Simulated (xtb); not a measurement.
**AlCl3H3N (SMILES [NH3+][Al-]([Cl])([Cl])[Cl]): levels of theory compared**

We compute a comparison of 4 runs (GFN-FF, GFN2-xTB, GFN0-xTB, GFN1-xTB) of AlCl3H3N. 

Program for the calculation: xtb 6.7.1.

### Step 1. The structure to begin with

AlCl3H3N has 8 atoms, charge 0, and is taken as a singlet. As SMILES, `[NH3+][Al-]([Cl])([Cl])[Cl]`. Geometry: relaxed at PBE0-D4/def2-TZVP.

Bond lengths: N1–Al2 1.997 Å, Al2–Cl3 2.111 Å, Al2–Cl4 2.111 Å, Al2–Cl5 2.111 Å, N1–H6 1.016 Å, N1–H7 1.016 Å, N1–H8 1.016 Å. Some angles: N1–Al2–Cl3 101.0°, N1–Al2–Cl4 101.0°, N1–Al2–Cl5 101.0°, Cl3–Al2–Cl4 116.5°, Cl3–Al2–Cl5 116.4°, Cl4–Al2–Cl5 116.4°, Al2–N1–H6 110.8°, Al2–N1–H7 110.8°, Al2–N1–H8 110.8°, H6–N1–H7 108.1°.

### Step 2. Energy and gradient at GFN-FF (run 1)

The input, struc.xyz:

```xyz
8

N     -0.68870    -0.24370     0.68690
Al     0.69020     0.22200    -0.67980
Cl     2.13240    -1.27830    -0.32430
Cl    -0.43160     0.04650    -2.45960
Cl     1.20450     2.18030    -0.08170
H     -0.29680    -0.20340     1.62380
H     -1.47210     0.40240     0.64450
H     -1.04570    -1.18300     0.53440
```

The run is started by

```
$ xtb struc.xyz --gff --grad > struc.out 2> xtb.err
```

The program printed:

```text
* xtb version 6.7.1
   ID    Z sym.   atoms
    1    7 N      1
    2   13 Al     2
    3   17 Cl     3-5
    4    1 H      6-8

           -------------------------------------------------
          |                Calculation Setup                |
           -------------------------------------------------

          program call               : xtb struc.xyz --gff --grad
          coordinate file            : struc.xyz
          omp threads                :                     1

          ==================== Thresholds ====================
          CN  :   150.00000
          rep :   500.00000
          disp:  2500.00000
          HB1 :   250.00000
          HB2 :   450.00000

[... 65 lines left out ...]
         :: total energy              -0.745629787740 Eh    ::
[... 20 lines left out ...]
molecular dipole:
                 x           y           z       tot (Debye)
 q only:       -0.702      -0.237       0.696       2.584

           -------------------------------------------------
          | TOTAL ENERGY               -0.745629787740 Eh   |
          | GRADIENT NORM               0.053456000772 Eh/α |
           -------------------------------------------------
########################################################################
[WARNING] Runtime exception occurred
-1- gfnff_setup: Could not read topology file.
########################################################################

------------------------------------------------------------------------
------------------------------------------------------------------------
 total:
 * wall-time:     0 d,  0 h,  0 min,  0.002 sec
 *  cpu-time:     0 d,  0 h,  0 min,  0.002 sec
 * ratio c/w:     1.000 speedup
 SCF:
 * wall-time:     0 d,  0 h,  0 min,  0.000 sec
 *  cpu-time:     0 d,  0 h,  0 min,  0.000 sec
 * ratio c/w:     0.996 speedup
```

Standard error:

```text
normal termination of xtb
```

Run time: 0.014 s. Hardware: 1 thread of Arm Neoverse V1, shared host.

### Step 3. Energy and forces at GFN2-xTB (run 2)

struc.xyz: that of step 2 with these lines changed.

```diff
@@ -1,3 +1,3 @@
 8
-
+start
 N     -0.68870    -0.24370     0.68690
```

The run is started by

```
$ xtb struc.xyz -u 0 --json --gfn 2 --grad > xtb.out
```

The program printed:

```text
* xtb version 6.7.1
   ID    Z sym.   atoms
    1    7 N      1
    2   13 Al     2
    3   17 Cl     3-5
    4    1 H      6-8

           -------------------------------------------------
          |                Calculation Setup                |
           -------------------------------------------------

          program call               : xtb struc.xyz -u 0 --json --gfn 2 --grad
          coordinate file            : struc.xyz
          omp threads                :                     1

           -------------------------------------------------
          |                 G F N 2 - x T B                 |
           -------------------------------------------------

[... 2 lines left out ...]
        zeta-weighting                 0.500000
[... 34 lines left out ...]
          :  -> SCF convergence          0.1000000E-05 Eh   :
          :  -> wf. convergence          0.1000000E-03 e    :
[... 12 lines left out ...]
   *** convergence criteria satisfied after 13 iterations ***
[... 28 lines left out ...]
         :: total energy             -19.387726259471 Eh    ::
[... 66 lines left out ...]
molecular dipole:
[... 9 lines left out ...]
           -------------------------------------------------
          | TOTAL ENERGY              -19.387726259471 Eh   |
          | GRADIENT NORM               0.038120276745 Eh/α |
          | HOMO-LUMO GAP               6.988498821747 eV   |
           -------------------------------------------------

------------------------------------------------------------------------
------------------------------------------------------------------------
 total:
 * wall-time:     0 d,  0 h,  0 min,  0.018 sec
 *  cpu-time:     0 d,  0 h,  0 min,  0.018 sec
 * ratio c/w:     1.000 speedup
 SCF:
 * wall-time:     0 d,  0 h,  0 min,  0.009 sec
 *  cpu-time:     0 d,  0 h,  0 min,  0.009 sec
 * ratio c/w:     1.000 speedup
```

Standard error:

```text
normal termination of xtb
```

Run time: 0.03 s. Hardware: 1 thread of Arm Neoverse V1, shared host.

Run 3 isn't shown in full; the table further down has it.

### Step 4. Energy and gradient at GFN1-xTB (run 4)

struc.xyz: that of step 3 with these lines changed.

```diff
@@ -1,3 +1,3 @@
 8
-start
+
 N     -0.68870    -0.24370     0.68690
```

The run is started by

```
$ xtb struc.xyz --uhf 0 --gfn1 --json --grad > run.log
```

The program printed:

```text
* xtb version 6.7.1
   ID    Z sym.   atoms
    1    7 N      1
    2   13 Al     2
    3   17 Cl     3-5
    4    1 H      6-8

           -------------------------------------------------
          |                Calculation Setup                |
           -------------------------------------------------

          program call               : xtb struc.xyz --uhf 0 --gfn1 --json --grad
          coordinate file            : struc.xyz
          omp threads                :                     1

[... 1 line left out ...]
[WARNING] Please study the warnings concerning your input carefully
[... 9 lines left out ...]
        zeta-weighting                 0.000000
[... 33 lines left out ...]
          :  -> SCF convergence          0.1000000E-05 Eh   :
          :  -> wf. convergence          0.2000000E-04 e    :
[... 12 lines left out ...]
   *** convergence criteria satisfied after 9 iterations ***
[... 28 lines left out ...]
         :: total energy             -19.146149597458 Eh    ::
[... 58 lines left out ...]
Topologies differ in total number of bonds
Writing topology from bond orders to xtbtopo.mol

 dipole moment from electron density (au)
     X       Y       Z
  -2.1045  -0.7115   2.0846  total (Debye):    7.743

           -------------------------------------------------
          | TOTAL ENERGY              -19.146149597458 Eh   |
          | GRADIENT NORM               0.015139705609 Eh/α |
          | HOMO-LUMO GAP               5.965922867436 eV   |
           -------------------------------------------------

------------------------------------------------------------------------
------------------------------------------------------------------------
 total:
 * wall-time:     0 d,  0 h,  0 min,  0.017 sec
 *  cpu-time:     0 d,  0 h,  0 min,  0.017 sec
 * ratio c/w:     1.000 speedup
 SCF:
 * wall-time:     0 d,  0 h,  0 min,  0.010 sec
 *  cpu-time:     0 d,  0 h,  0 min,  0.010 sec
 * ratio c/w:     1.000 speedup
```

Standard error:

```text
normal termination of xtb
```

It took 0.03 s on 1 thread of Arm Neoverse V1, shared host.

### Step 5. All runs side by side

```
run     level  energy (Eh)  dipole moment (D)  dispersion energy (kJ/mol)  largest force (eV/Å)  wall time
  1    GFN-FF    -0.745630               2.58                      -13.19                 1.687    0.014 s
  2  GFN2-xTB   -19.387726               6.35                      -16.91                 1.321     0.03 s
  3  GFN0-xTB   -18.878003               7.81                       -7.12                 0.391    0.026 s
  4  GFN1-xTB   -19.146150               7.74                      -10.32                 0.304     0.03 s
```

### Step 6. Outcome

| quantity | value |
| --- | --- |
| run 4: total energy | -19.14615 Eh |
| run 4: dipole moment | 7.74 D |
| run 4: HOMO energy | -12.66 eV |
| run 4: LUMO energy | -6.69 eV |
| run 4: HOMO–LUMO gap | 5.97 eV |
| run 4: dispersion energy | -10.32 kJ/mol |
| run 4: largest force on an atom | 0.304 eV/Å |

**Reading.** The dipole moment runs from 2.58 D (GFN-FF) to 7.81 D (GFN0-xTB). Among the runs that give it from their own density at one geometry, the HOMO–LUMO gap runs from 5.97 eV (GFN1-xTB) to 6.99 eV (GFN2-xTB). All runs together took 0.1 s, the longest 0.03 s.
